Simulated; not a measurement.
# Ti2Sn: the cost of one run

Method: DFT PBE, scalar-relativistic, plane waves, PAW.

## Step 1: Starting point

The structure is trigonal, space group R3m (No. 160). Conventional cell: a = 5.059 Å, b = 5.059 Å, c = 7.964 Å, α = 90.00°, β = 90.00°, γ = 120.00°. Ti (site symmetry 3m) has 1 Ti at 2.44 Å in its first shell of neighbours. Sn (site symmetry 3m) has 8 Ti at 2.66 to 2.93 Å in its first shell of neighbours.

Coordinates:

```cif
data_structure
_symmetry_space_group_name_H-M 'P 1'
_symmetry_Int_Tables_number 1
_cell_length_a 3.9470
_cell_length_b 3.9470
_cell_length_c 3.9470
_cell_angle_alpha 79.720
_cell_angle_beta 79.720
_cell_angle_gamma 79.720
_cell_volume 58.84
loop_
_atom_site_label
_atom_site_type_symbol
_atom_site_fract_x
_atom_site_fract_y
_atom_site_fract_z
_atom_site_occupancy
Ti1 Ti 0.56367 0.56367 0.56367 1
Ti2 Ti 0.25711 0.25711 0.25711 1
Sn1 Sn 0.92286 0.92286 0.92286 1
```

A structure generator made this guess: random cell by space group and Wyckoff sites (R3m, No. 160). The dimensions are guesses.

## Step 2: Probe: one point on a coarse mesh

File input.yaml:

```yaml
crystal:
  lattice:
    - [2.52968171, 1.46051242, 2.65450802]
    - [-2.52968171, 1.46051242, 2.65450802]
    - [0.0, -2.92102484, 2.65450802]
  atoms:
    - { symbol: Ti, position: [0.56367417, 0.56367417, 0.56367417] }
    - { symbol: Ti, position: [0.25711155, 0.25711155, 0.25711155] }
    - { symbol: Sn, position: [0.92285617, 0.92285617, 0.92285617] }
basis:
  ecutwfc: 420
kpoints:
  mp_grid: { grid: [6, 6, 6] }
hamiltonian:
  xc: pbe
scf:
  occupations: { method: gaussian, width: 0.1 }
  lower_state_search: "off"
output:
  forces: true
  stress: true
  eigenvalues: true
```

On the command line:

```sh
> dft run input.yaml --threads 1 --pin off --max-ram 2560MiB --backend cpu --events-out ev --progress --plain --runs-dir out
```

**Question.** How long does this run take on 1 thread of Intel Xeon at 2.50GHz (Skylake/Cascade Lake), shared host, and how much memory does it need?

About 6 s, with a peak of 0.38 GiB.
